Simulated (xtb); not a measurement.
# CH10Ge2Si (SMILES [SiH3][CH]([GeH3])[GeH3]) at GFN1-xTB

What is the vertical ionisation energy of CH10Ge2Si at GFN1-xTB? 

Program for the calculation: xtb 6.7.1.

14 further runs of the same task are left out: 14 set aside as unsound or not needed.

## (1) The system as given

The species is CH10Ge2Si (14 atoms), meant as a singlet with charge 0. As SMILES, `[SiH3][CH]([GeH3])[GeH3]`. Geometry: a GFN2-xTB relaxation, a rough one for these elements and not checked as a minimum.

Bond lengths: Si1–C2 1.902 Å, C2–Ge3 1.966 Å, C2–Ge4 1.966 Å, Si1–H5 1.467 Å, Si1–H6 1.467 Å, Si1–H7 1.465 Å, C2–H8 1.092 Å, Ge3–H9 1.502 Å, Ge3–H10 1.501 Å, Ge3–H11 1.496 Å, Ge4–H12 1.502 Å, Ge4–H13 1.495 Å, Ge4–H14 1.501 Å. Some angles: Si1–C2–Ge3 111.5°, Si1–C2–Ge4 111.4°, Ge3–C2–Ge4 109.7°, Si1–C2–H8 108.3°, Ge3–C2–H8 108.0°, Ge4–C2–H8 108.0°, C2–Si1–H5 108.7°, C2–Si1–H6 108.8°, C2–Si1–H7 109.4°, C2–Ge3–H9 111.7°.

## (2) Energy and forces at GFN1-xTB

coord reads:

```
$coord
     -0.765339080473      2.299097495003     -2.534330602997  si
     -0.797162068412      0.395349602533      0.514099992204  c
      2.345584757669      0.859031701732      2.439258481667  ge
     -1.335242685138     -3.220131110885     -0.153823706545  ge
     -3.190405718944      1.945964374095     -3.828339464096  h
     -0.406990315461      4.976026831365     -1.912459529905  h
      1.305403909630      1.416954442767     -4.147192953104  h
     -2.362271039350      1.066674808306      1.680042113837  h
      2.307790235177     -0.591219715350      4.877950045497  h
      2.770886519278      3.587569458557      3.090174645294  h
      4.605961764379     -0.018764980418      0.986720495973  h
     -1.445205848330     -4.728945140570      2.247243410144  h
      0.740319106583     -4.318893468787     -1.725867972359  h
     -3.773329536608     -3.668695401087     -1.533493852873  h
$end
```

On the command line:

```bash
$ xtb --grad --json --gfn 1 -P 1 -- coord > coord.out 2> xtb.err
```

Output (excerpt; [...] marks lines left out):

```text
* xtb version 6.7.1
[...]
          :  # basis functions                  54          :
[...]
          :  # electrons                        26          :
[...]
          :  Hamiltonian                  GFN1-xTB          :
[...]
          :  net charge                          0          :
          :  unpaired electrons                  0          :
[...]
   *** convergence criteria satisfied after 12 iterations ***
[...]
         ::                     SUMMARY                     ::
         :::::::::::::::::::::::::::::::::::::::::::::::::::::
         :: total energy             -12.669091399193 Eh    ::
         :: gradient norm              0.019119165638 Eh/a0 ::
         :: HOMO-LUMO gap              4.753378947569 eV    ::
         ::.................................................::
         :: SCC energy               -12.776911299651 Eh    ::
         :: -> electrostatic           0.038923055655 Eh    ::
         :: repulsion energy           0.113578434942 Eh    ::
         :: dispersion energy         -0.005758534485 Eh    ::
         :: halogen bond corr.         0.000000000000 Eh    ::
         :: add. restraining           0.000000000000 Eh    ::
         :: total charge               0.000000000000 e     ::
         :::::::::::::::::::::::::::::::::::::::::::::::::::::
[...]
        13        2.0000           -0.4430341             -12.0556 (HOMO)
        14                         -0.2683507              -7.3022 (LUMO)
[...]
     #   Z sym  total        # sym  WBO       # sym  WBO       # sym  WBO
 ---------------------------------------------------------------------------
     1  14 si   4.111 --     2 c    1.072     5 h    0.898     6 h    0.898
                             7 h    0.887     4 ge   0.133     3 ge   0.133
     2   6 c    3.956 --     1 si   1.072     3 ge   0.898     4 ge   0.897
                             8 h    0.872
     3  32 ge   3.995 --    10 h    0.905     2 c    0.898    11 h    0.894
                             9 h    0.886     1 si   0.133     4 ge   0.103
     4  32 ge   3.995 --    14 h    0.905     2 c    0.897    13 h    0.894
                            12 h    0.886     1 si   0.133     3 ge   0.103
     5   1 h    0.991 --     1 si   0.898
     6   1 h    0.991 --     1 si   0.898
     7   1 h    0.991 --     1 si   0.887
     8   1 h    0.989 --     2 c    0.872
     9   1 h    0.997 --     3 ge   0.886
[...]
          | TOTAL ENERGY              -12.669091399193 Eh   |
          | GRADIENT NORM               0.019119165638 Eh/α |
          | HOMO-LUMO GAP               4.753378947569 eV   |
           -------------------------------------------------
[...]
```

Standard error:

```text
normal termination of xtb
```

Run time: 0.1 s. Hardware: 1 thread of AMD EPYC, shared host.

## (3) The doublet cation

struc.xyz reads:

```xyz
14

Si    -0.40500     1.21663    -1.34111
C     -0.42184     0.20921     0.27205
Ge     1.24123     0.45458     1.29080
Ge    -0.70658    -1.70402    -0.08140
H     -1.68829     1.02976    -2.02587
H     -0.21537     2.63320    -1.01203
H      0.69079     0.74982    -2.19460
H     -1.25006     0.56446     0.88904
H      1.22123    -0.31286     2.58130
H      1.46629     1.89846     1.63525
H      2.43737    -0.00993     0.52215
H     -0.76477    -2.50245     1.18919
H      0.39176    -2.28546    -0.91329
H     -1.99676    -1.94139    -0.81149
```

On the command line:

```bash
$ xtb --gfn 1 --chrg 1 --uhf 1 --json --grad -- struc.xyz | tee out.txt
```

Output (excerpt; [...] marks lines left out):

```text
* xtb version 6.7.1
[...]
          :  # basis functions                  54          :
[...]
          :  # electrons                        25          :
[...]
          :  Hamiltonian                  GFN1-xTB          :
[...]
          :  net charge                          1          :
          :  unpaired electrons                  1          :
[...]
   *** convergence criteria satisfied after 14 iterations ***
[...]
         ::                     SUMMARY                     ::
         :::::::::::::::::::::::::::::::::::::::::::::::::::::
         :: total energy             -12.140407044873 Eh    ::
         :: gradient norm              0.025046013376 Eh/a0 ::
         :: HOMO-LUMO gap              4.727878066785 eV    ::
         ::.................................................::
         :: SCC energy               -12.248226945334 Eh    ::
         :: -> electrostatic           0.118621376885 Eh    ::
         :: repulsion energy           0.113578434946 Eh    ::
         :: dispersion energy         -0.005758534485 Eh    ::
         :: halogen bond corr.         0.000000000000 Eh    ::
         :: add. restraining           0.000000000000 Eh    ::
         :: total charge               1.000000000000 e     ::
         :::::::::::::::::::::::::::::::::::::::::::::::::::::
[...]
        13        1.3019           -0.6150475             -16.7363 (HOMO)
        14                         -0.4413011             -12.0084 (LUMO)
[...]
          | TOTAL ENERGY              -12.140407044873 Eh   |
          | GRADIENT NORM               0.025046013376 Eh/α |
          | HOMO-LUMO GAP               4.727878066785 eV   |
           -------------------------------------------------
[...]
```

Standard error:

```text
normal termination of xtb
```

It took 0.11 s on 1 thread of AMD EPYC, shared host.

## (4) Outcome

Level: GFN1-xTB.

| quantity | value |
| --- | --- |
| singlet CH10Ge2Si: total energy | -12.66909 Eh |
| singlet CH10Ge2Si: dipole moment | 1.07 D |
| singlet CH10Ge2Si: HOMO energy | -12.06 eV |
| singlet CH10Ge2Si: LUMO energy | -7.30 eV |
| singlet CH10Ge2Si: HOMO–LUMO gap | 4.75 eV |
| singlet CH10Ge2Si: dispersion energy | -15.12 kJ/mol |
| singlet CH10Ge2Si: largest force on an atom | 0.636 eV/Å |
| doublet cation: total energy | -12.14041 Eh |
| doublet cation: HOMO energy (partly filled) | -16.74 eV |
| doublet cation: LUMO energy | -12.01 eV |
| doublet cation: dispersion energy | -15.12 kJ/mol |
| doublet cation: largest force on an atom | 0.718 eV/Å |
| vertical ionisation energy (to the doublet cation) | 14.386 eV |

What this shows: The vertical ionisation energy comes to 14.39 eV (1388 kJ/mol). The largest force (singlet CH10Ge2Si) is 0.64 eV/Å: the shape isn't a stationary point for this species at this level. xTB total energies overstate such differences by several eV unless an empirical shift is taken off; none is applied here. Mulliken charges (singlet CH10Ge2Si) run from -0.24 on C2 to +0.28 on Si1. Mulliken charges (doublet cation) run from -0.16 on C2 to +0.42 on Si1.
